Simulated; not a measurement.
## Molecular dynamics of HfMg12Cl4O12

The input (input.yaml):

```yaml
accuracy: low
crystal:
  lattice:
    - [5.976467, 0.0, 0.0]
    - [2.988233, 5.175772, 0.0]
    - [0.0, 0.0, 20.099706]
  atoms:
    - { symbol: Mg, position: [0.0, 0.0, 0.049752] }
    - { symbol: O, position: [0.3333333, 0.8333333, 0.1104464] }
    - { symbol: Mg, position: [0.0, 0.5, 0.049752] }
    - { symbol: O, position: [0.3333333, 0.3333333, 0.1104464] }
    - { symbol: Mg, position: [0.5, 0.0, 0.049752] }
    - { symbol: O, position: [0.8333333, 0.8333333, 0.1104464] }
    - { symbol: Mg, position: [0.5, 0.5, 0.049752] }
    - { symbol: O, position: [0.8333333, 0.3333333, 0.1104464] }
    - { symbol: Mg, position: [0.66772857, 0.67548337, 0.17808146] }
    - { symbol: O, position: [0.01659565, 0.49498733, 0.23560437] }
    - { symbol: Mg, position: [0.66825688, 0.16972394, 0.17672592] }
    - { symbol: O, position: [0.01573412, -0.01684466, 0.23537134] }
    - { symbol: Mg, position: [0.17933911, 0.6614768, 0.18202096] }
    - { symbol: O, position: [0.52539747, 0.48021439, 0.23683606] }
    - { symbol: Mg, position: [0.18462689, 0.15127442, 0.17872826] }
    - { symbol: O, position: [0.50509144, -0.00597013, 0.23613518] }
    - { symbol: Mg, position: [0.36853541, 0.30160348, 0.30691446] }
    - { symbol: O, position: [0.70207759, 0.15063077, 0.36058591] }
    - { symbol: Mg, position: [0.37761414, 0.80353407, 0.30798979] }
    - { symbol: O, position: [0.71521946, 0.67680902, 0.34785577] }
    - { symbol: Mg, position: [0.85915985, 0.31295657, 0.30631054] }
    - { symbol: O, position: [0.21901844, 0.12992976, 0.35432296] }
    - { symbol: Mg, position: [0.85939088, 0.82797324, 0.30189719] }
    - { symbol: O, position: [0.21135225, 0.64201449, 0.35301086] }
    - { symbol: Hf, position: [0.76469616, 0.14139883, 0.45889105] }
    - { symbol: Cl, position: [1.16908583, -0.27666815, 0.43479402] }
    - { symbol: Cl, position: [0.81629726, 0.48544193, 0.49757096] }
    - { symbol: Cl, position: [0.43382539, 0.19045961, 0.53179558] }
    - { symbol: Cl, position: [1.03075034, -0.11274516, 0.55811066] }
basis:
  ecutwfc: 420.0
kpoints:
  mp_grid: { grid: [2, 2, 1] }
hamiltonian:
  xc: pbesol
  pseudopotentials: { kind: paw, paw: { folder: soft_1 } }
scf:
  occupations: { method: fermi_dirac, width: 0.05 }
  lower_state_search: "off"
md:
  timestep: 1
  n_steps: 230
  ensemble: nvt_langevin
  temperature: 600.0
  initial_velocities: maxwell_boltzmann
  seed: 489690
  friction: 0.05
  constraints: [{ sites: [0, 1, 2, 3, 4, 5, 6, 7] }]
```

Run as:

```bash
$ dft run input.yaml --threads 2 --pin off --max-ram 5120MiB --backend cpu --events-out ev --progress --plain --runs-dir out
```

It goes on from the last frame of an earlier run, with new velocities.

Output, in part (step lines):

```
md step     0: t =     0.00 fs  T =   600.0 K  F+E_penalty+E_count = -49543.43370299 eV  E_kin = 1.628676 eV  (29 SCF iters)
md step     1: t =     1.00 fs  T =   592.4 K  F+E_penalty+E_count = -49543.40503311 eV  E_kin = 1.608119 eV  (13 SCF iters)
md step     2: t =     2.00 fs  T =   622.9 K  F+E_penalty+E_count = -49543.38338359 eV  E_kin = 1.690851 eV  (12 SCF iters)
md step     3: t =     3.00 fs  T =   644.3 K  F+E_penalty+E_count = -49543.36543900 eV  E_kin = 1.748907 eV  (13 SCF iters)
md step     4: t =     4.00 fs  T =   599.8 K  F+E_penalty+E_count = -49543.35197453 eV  E_kin = 1.628051 eV  (13 SCF iters)
md step     5: t =     5.00 fs  T =   570.4 K  F+E_penalty+E_count = -49543.35347809 eV  E_kin = 1.548373 eV  (12 SCF iters)
md step     6: t =     6.00 fs  T =   557.1 K  F+E_penalty+E_count = -49543.36718236 eV  E_kin = 1.512102 eV  (12 SCF iters)
md step     7: t =     7.00 fs  T =   586.3 K  F+E_penalty+E_count = -49543.37899736 eV  E_kin = 1.591418 eV  (11 SCF iters)
[... lines left out ...]
md step   230: t =   230.00 fs  T =   497.9 K  F+E_penalty+E_count = -49543.30864259 eV  E_kin = 1.351572 eV  (12 SCF iters)
```

The steps, from the saved trajectory:

```
time (fs)  T (K)  potential energy less start (eV)
        0    600                             0.000
        7    586                             0.055
       14    462                             0.098
       21    540                             0.112
       28    507                             0.281
       35    569                             0.277
       42    612                             0.431
       49    510                             0.547
       56    484                             0.527
       63    498                             0.553
       70    408                             0.749
       77    588                             0.734
       84    747                             0.736
       91    618                             0.823
       98    457                             0.889
      105    453                             0.843
      112    639                             0.584
      119    623                             0.388
      126    621                             0.362
      133    449                             0.347
      140    519                             0.394
      147    512                             0.229
      154    660                             0.228
      161    582                             0.565
      168    645                             0.512
      175    732                             0.607
      182    515                             0.925
      189    525                             0.884
      196    559                             0.722
      203    596                             0.480
      210    736                             0.181
      217    675                             0.024
      224    548                             0.014
```

The run went to its last step. A run of 0.23 ps of so small a system gives no equilibrium averages. Limits of this set-up: coarse k mesh, slab without dipole correction, no dispersion correction for a molecule that may bind weakly, PAW files made for another functional, low accuracy level.

Mean squared displacements from the first frame to the last: Mg 0.02 Å², O 0.02 Å², Hf 0.01 Å², Cl 0.07 Å².

Last frame:

```xyz
29
Lattice="5.9765 0.0000 0.0000 2.9882 5.1758 0.0000 0.0000 0.0000 20.0997" Properties=species:S:1:pos:R:3
Mg 0.000 0.000 1.000
O 4.482 4.313 2.220
Mg 1.494 2.588 1.000
O 2.988 1.725 2.220
Mg 2.988 0.000 1.000
O 7.471 4.313 2.220
Mg 4.482 2.588 1.000
O 5.976 1.725 2.220
Mg 6.012 3.415 3.555
O 1.503 2.595 4.690
Mg 4.567 0.871 3.640
O -0.108 -0.035 4.766
Mg 3.030 3.430 3.502
O 4.413 2.573 4.755
Mg 1.499 0.918 3.712
O 3.080 0.042 4.677
Mg 3.065 1.726 6.112
O 4.585 0.855 7.317
Mg 4.628 4.270 5.940
O 6.172 3.558 6.990
Mg 5.983 1.792 6.224
O 1.544 0.804 7.079
Mg 7.490 4.446 6.015
O 3.025 3.424 6.929
Hf 4.949 0.655 9.200
Cl 6.261 -1.468 8.607
Cl 6.026 2.451 9.979
Cl 3.159 1.081 10.624
Cl 5.605 -0.863 11.042
```

Run time: 30 min on 2 threads of Intel(R) Xeon(R) Platinum 8488C (Sapphire Rapids) (shared host), peak memory 1.7 GiB.
